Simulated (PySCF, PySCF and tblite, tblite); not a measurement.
# C₆H₉FO₂: a path driven as rotation about a bond, and NMR exchange

Aim: the barrier and rate of rotation about a bond in C₆H₉FO₂ (`CC(=O)O[C@@H]1C[C@@H]1CF`), and what it does to NMR lines.

Computed with tblite 0.8.0 (tight binding) and PySCF 2.14.0 (DFT, with response routines of our own); each step states its level. Atoms count from 0 throughout.

## 1. The starting structure

18 atoms, charge 0, multiplicity 1; geometry from: force field or distance geometry start.

Bonds of the start (Å): C0–C1 1.50, C0–H10 1.10, C0–H11 1.09, C0–H9 1.08, C1–O2 1.23, C1–O3 1.36, C4–C5 1.52, C4–C6 1.51, C4–H12 1.09, C5–C6 1.50, C5–H13 1.08, C5–H14 1.09, C6–C7 1.49, C6–H15 1.10, C7–F8 1.36, C7–H16 1.09, C7–H17 1.09, O3–C4 1.45.

## 2. GFN2-xTB relaxation, start minimum

Job settings and geometry (Å):

```
{"job": {"xc": "GFN2-xTB", "basis": "xTB", "kind": "relax"}, "charge": 0, "multiplicity": 1}
C      2.987100     0.476100    -0.102500
C      1.907000    -0.567800    -0.103900
O      2.113000    -1.760700    -0.325400
O      0.706900    -0.002800     0.207300
C     -0.432300    -0.895400     0.248800
C     -1.354700    -0.814700    -0.952000
C     -1.783000    -0.237300     0.369900
C     -1.916100     1.234300     0.561400
F     -3.199300     1.569800     0.259400
H      3.932600     0.019800    -0.358500
H      2.739500     1.239400    -0.850100
H      3.061100     0.923200     0.893300
H     -0.318100    -1.861000     0.731500
H     -1.816000    -1.732400    -1.286600
H     -1.094900    -0.126000    -1.751300
H     -2.547700    -0.774400     0.941500
H     -1.259300     1.810700    -0.091300
H     -1.734400     1.505400     1.596800
```

Command:

```console
> OMP_NUM_THREADS=1 python ens_run.py task.json out
```

One launch serves the whole session.

What it wrote:

```text
step      E/eV     max force
  0    -824.07157    2.491
  1    -824.13396    2.670
  2    -824.18447    0.543
  3    -824.19622    0.340
  4    -824.20830    0.340
  5    -824.21566    0.309
  6    -824.22214    0.222
  7    -824.22507    0.144
  8    -824.22739    0.110
  9    -824.22921    0.125
 10    -824.23099    0.136
 11    -824.23242    0.131
 12    -824.23353    0.096
 13    -824.23442    0.089
 14    -824.23517    0.070
 15    -824.23572    0.061
 16    -824.23611    0.055
 17    -824.23642    0.055
 18    -824.23671    0.055
 19    -824.23699    0.052
 20    -824.23726    0.047
 21    -824.23752    0.062
 22    -824.23777    0.056
 23    -824.23801    0.043
 24    -824.23824    0.041
 25    -824.23846    0.043
 26    -824.23869    0.042
 27    -824.23893    0.049
 28    -824.23915    0.048
 29    -824.23934    0.033
 30    -824.23955    0.038
 31    -824.23983    0.043
 32    -824.24016    0.050
 33    -824.24048    0.044
 34    -824.24073    0.035
 35    -824.24096    0.032
 36    -824.24122    0.044
 37    -824.24154    0.058
 38    -824.24188    0.050
 39    -824.24220    0.040
 40    -824.24251    0.043
 41    -824.24277    0.038
 42    -824.24297    0.035
 43    -824.24312    0.025
 44    -824.24327    0.024
 45    -824.24341    0.024
 46    -824.24354    0.022
 47    -824.24364    0.023
 48    -824.24373    0.022
 49    -824.24381    0.018
 50    -824.24388    0.019
 51    -824.24393    0.018
 52    -824.24399    0.017
 53    -824.24405    0.021
 54    -824.24414    0.026
 55    -824.24425    0.028
 56    -824.24441    0.032
 57    -824.24462    0.034
 58    -824.24485    0.032
 59    -824.24509    0.035
 60    -824.24532    0.048
 61    -824.24557    0.047
 62    -824.24591    0.067
 63    -824.24646    0.072
 64    -824.24721    0.072
 65    -824.24753    0.046
 66    -824.24787    0.045
 67    -824.24816    0.055
 68    -824.24827    0.207
 69    -824.24854    0.242
 70    -824.24927    0.043
 71    -824.24968    0.038
 72    -824.25044    0.308
 73    -824.25105    0.045
 74    -824.25135    0.048
 75    -824.25136    0.364
 76    -824.25220    0.057
 77    -824.25256    0.058
 78    -824.25372    0.269
 79    -824.25433    0.050
 80    -824.25477    0.046
 81    -824.25561    0.162
 82    -824.25589    0.032
 83    -824.25608    0.032
 84    -824.25628    0.058
 85    -824.25637    0.052
 86    -824.25653    0.053
 87    -824.25667    0.036
 88    -824.25683    0.047
 89    -824.25697    0.027
 90    -824.25708    0.067
 91    -824.25723    0.031
 92    -824.25744    0.031
 93    -824.25757    0.028
 94    -824.25774    0.046
 95    -824.25790    0.057
 96    -824.25815    0.066
 97    -824.25843    0.046
 98    -824.25836    0.228
 99    -824.25875    0.037
100    -824.25886    0.038
101    -824.25908    0.103
102    -824.25924    0.064
103    -824.25957    0.028
104    -824.25974    0.028
105    -824.25989    0.036
106    -824.26003    0.024
107    -824.26004    0.153
108    -824.26024    0.023
109    -824.26029    0.024
110    -824.26042    0.044
111    -824.26049    0.050
112    -824.26062    0.049
113    -824.26072    0.028
114    -824.26079    0.047
115    -824.26084    0.048
116    -824.26091    0.044
117    -824.26097    0.025
118    -824.26105    0.027
119    -824.26108    0.016
120    -824.26111    0.019
121    -824.26114    0.014
122    -824.26117    0.016
123    -824.26120    0.018
124    -824.26121    0.015
125    -824.26123    0.009
126    -824.26125    0.009
127    -824.26126    0.007
128    -824.26127    0.006
129    -824.26127    0.006
130    -824.26128    0.006
131    -824.26128    0.006
132    -824.26129    0.004
133    -824.26129    0.004
134    -824.26129    0.003
135    -824.26129    0.003
136    -824.26130    0.003
137    -824.26130    0.004
138    -824.26130    0.005
139    -824.26130    0.004
140    -824.26131    0.004
141    -824.26131    0.004
142    -824.26131    0.004
143    -824.26132    0.005
144    -824.26132    0.005
145    -824.26132    0.005
146    -824.26133    0.006
147    -824.26133    0.012
148    -824.26133    0.006
149    -824.26134    0.003
150    -824.18688    1.195
151    -824.22959    1.467
152    -824.25371    0.369
153    -824.25822    0.192
154    -824.25991    0.098
155    -824.26059    0.077
156    -824.26090    0.049
157    -824.26104    0.030
158    -824.26113    0.022
159    -824.26118    0.014
160    -824.26120    0.011
161    -824.26122    0.010
162    -824.26123    0.009
163    -824.26124    0.007
164    -824.26125    0.006
165    -824.26125    0.004
166    -824.26126    0.004
167    -824.26126    0.003
168    -824.26126    0.002
```

Gain 0.190 eV; displacement 0.52 Å root mean square.

## 3. Relaxed scan, rotation

Job settings and geometry (Å):

```
{"job": {"xc": "GFN2-xTB", "basis": "xTB", "coordinate": [["t", [0, 1, 3, 4], 0.5], ["t", [2, 1, 3, 4], 0.5]], "kind": "drive"}, "charge": 0, "multiplicity": 1}
C      2.913234     0.520499    -0.091193
C      1.798647    -0.415089     0.290039
O      1.870768    -1.287569     1.112211
O      0.695623    -0.159662    -0.432208
C     -0.427602    -0.981869    -0.211840
C     -1.592225    -0.787850    -1.124004
C     -1.685935    -0.344554     0.311850
C     -1.676820     1.125901     0.632398
F     -2.946254     1.648175     0.534955
H      3.653429    -0.034329    -0.664397
H      2.531715     1.340931    -0.690046
H      3.395308     0.892555     0.808763
H     -0.156123    -1.970281     0.140367
H     -2.147737    -1.655531    -1.441399
H     -1.501136    -0.017271    -1.873352
H     -2.295768    -0.935074     0.983415
H     -1.050264     1.682076    -0.071412
H     -1.344282     1.308908     1.660556
```

What it wrote:

```text
point  coordinate     E/eV
  0    103.200     -824.22693
  1    117.700     -824.13435
  2    132.500     -824.00138
  3    147.500     -823.85322
  4    162.900     -823.73825
  5    178.500     -823.66528
  6    194.100     -823.66825
  7    209.500     -823.73433
  8    224.500     -823.82155
  9    239.400     -823.89783
 10    254.100     -823.94731
 11    268.900     -824.00611
```

The highest point is number 5, 13.0 kcal/mol above the first.

## 4. Nudged elastic band, leg 1

The job, as its differences from that of step 3:

```diff
@@ -1,2 +1,2 @@
-{"job": {"xc": "GFN2-xTB", "basis": "xTB", "coordinate": [["t", [0, 1, 3, 4], 0.5], ["t", [2, 1, 3, 4], 0.5]], "kind": "drive"}, "charge": 0, "multiplicity": 1}
+{"job": {"xc": "GFN2-xTB", "basis": "xTB", "kind": "neb"}, "charge": 0, "multiplicity": 1}
 C      2.913234     0.520499    -0.091193
```

What it wrote:

```text
image   E - E0 / eV
  0       0.0000
  1       0.0907
  2       0.3279
  3       0.5980
  4       0.4418
  5       0.2998
  6       0.2487
```

The highest point is number 3, 13.8 kcal/mol above the first.

## 5. Saddle search, leg 1

Job settings and geometry (Å):

```
{"job": {"xc": "GFN2-xTB", "basis": "xTB", "kind": "saddle"}, "charge": 0, "multiplicity": 1}
C      2.270543     0.552248     0.424705
C      1.923578    -0.624790    -0.439866
O      2.634657    -1.556194    -0.658542
O      0.667352    -0.531399    -1.011089
C     -0.380620    -1.098475    -0.268584
C     -1.762381    -0.937622    -0.803557
C     -1.351857    -0.182414     0.436142
C     -1.167500     1.307829     0.326403
F     -2.384809     1.949698     0.345905
H      3.311849     0.502206     0.727072
H      2.073660     1.475430    -0.114340
H      1.632118     0.532146     1.307092
H     -0.109687    -2.032144     0.215780
H     -2.448799    -1.763740    -0.712230
H     -1.870817    -0.365323    -1.710883
H     -1.752951    -0.513055     1.385839
H     -0.685824     1.570967    -0.620498
H     -0.598514     1.714632     1.170652
```

What it wrote:

```text
step      E/eV     max force
  0    -823.66330   0.0331
  1    -823.66029   0.1884
  2    -823.66208   0.0607
  3    -823.66114   0.0405
  4    -823.66037   0.0990
  5    -823.66074   0.0082
  6    -823.66046   0.0207
  7    -823.66046   0.0051
  8    -823.66046   0.0000
lowest wavenumbers (cm-1): -111.0 58.4 72.8 125.4 138.6 147.3
```

Point group C1; 1 imaginary mode, 111i cm⁻¹, carried by O2, C0, O3. Steps downhill from it reached both ends.

## 6. Shieldings, start: PBE0/pcSseg-1

Job settings and geometry (Å):

```
{"job": {"kind": "nmr", "xc": "PBE0", "basis": "pcSseg-1", "pop": false}, "charge": 0, "multiplicity": 1}
C      2.913234     0.520499    -0.091193
C      1.798647    -0.415089     0.290039
O      1.870768    -1.287569     1.112211
O      0.695623    -0.159662    -0.432208
C     -0.427602    -0.981869    -0.211840
C     -1.592225    -0.787850    -1.124004
C     -1.685935    -0.344554     0.311850
C     -1.676820     1.125901     0.632398
F     -2.946254     1.648175     0.534955
H      3.653429    -0.034329    -0.664397
H      2.531715     1.340931    -0.690046
H      3.395308     0.892555     0.808763
H     -0.156123    -1.970281     0.140367
H     -2.147737    -1.655531    -1.441399
H     -1.501136    -0.017271    -1.873352
H     -2.295768    -0.935074     0.983415
H     -1.050264     1.682076    -0.071412
H     -1.344282     1.308908     1.660556
```

What it wrote:

```text
coarse grid: 15360 points
cycle   1  E = -483.4869846816  dE =  1.501e+00  |g| = 9.737e-01  |ddm| = 3.711e+00
cycle   2  E = -483.1485188097  dE =  3.385e-01  |g| = 1.686e+00  |ddm| = 1.717e+00
cycle   3  E = -483.6440820142  dE = -4.956e-01  |g| = 2.983e-01  |ddm| = 1.239e+00
cycle   4  E = -483.6598743474  dE = -1.579e-02  |g| = 8.564e-02  |ddm| = 2.437e-01
cycle   5  E = -483.6609723611  dE = -1.098e-03  |g| = 2.513e-02  |ddm| = 5.649e-02
cycle   6  E = -483.6611048897  dE = -1.325e-04  |g| = 5.414e-03  |ddm| = 1.905e-02
cycle   7  E = -483.6611102402  dE = -5.351e-06  |g| = 1.740e-03  |ddm| = 4.712e-03
final grid: 149616 points
cycle   8  E = -483.7420148472  dE = -3.802e-05  |g| = 1.479e-02  |ddm| = 3.518e-02
cycle   9  E = -483.7419621052  dE =  5.274e-05  |g| = 2.269e-02  |ddm| = 2.288e-02
cycle  10  E = -483.7420551325  dE = -9.303e-05  |g| = 2.487e-03  |ddm| = 1.402e-02
cycle  11  E = -483.7420562436  dE = -1.111e-06  |g| = 5.366e-04  |ddm| = 1.743e-03
cycle  12  E = -483.7420562882  dE = -4.463e-08  |g| = 1.925e-04  |ddm| = 4.627e-04
cycle  13  E = -483.7420562954  dE = -7.222e-09  |g| = 3.655e-05  |ddm| = 1.764e-04
cycle  14  E = -483.7420562957  dE = -2.507e-10  |g| = 1.175e-05  |ddm| = 3.699e-05
converged SCF energy = -483.7420562957

GIAO shielding tensors (ppm)
atom      isotropic    diamagn.    paramagn.     s11        s22        s33       span
  0 C      164.323     249.410     -85.087    144.009    155.841    193.119     49.110
  1 C       10.879     249.557    -238.677    -90.540     51.966     71.213    161.753
  2 O     -102.870     403.371    -506.241   -385.621   -231.495    308.505    694.126
  3 O      118.308     403.708    -285.400    -40.569    178.975    216.517    257.086
  4 C      133.864     244.735    -110.871     83.778    121.556    196.258    112.480
  5 C      173.699     255.792     -82.093    146.793    167.615    206.691     59.898
  6 C      165.760     256.234     -90.474    130.772    161.327    205.182     74.411
  7 C       99.507     244.171    -144.665     62.327     84.467    151.725     89.398
  8 F      425.029     467.069     -42.040    397.889    419.866    457.331     59.442
  9 H       29.434      26.310       3.124     26.493     26.942     34.868      8.375
 10 H       29.870      30.333      -0.463     25.170     30.564     33.877      8.707
 11 H       29.703      27.384       2.319     26.312     27.561     35.237      8.926
 12 H       26.895      32.280      -5.385     21.106     27.318     32.260     11.153
 13 H       30.684      31.251      -0.567     25.092     26.336     40.625     15.533
 14 H       30.674      32.129      -1.455     25.905     28.368     37.748     11.843
 15 H       30.350      32.305      -1.955     24.580     27.444     39.025     14.445
 16 H       27.382      31.013      -3.630     21.339     29.636     31.171      9.832
 17 H       26.593      30.316      -3.724     21.209     28.800     29.769      8.560
```

Wall time 48 s (1 thread of Arm Neoverse N1, shared host); peak memory 0.87 GiB.

In short: HOMO -8.09 eV, LUMO 0.16 eV; dipole 1.76 D.

[end of part 1 of 2]
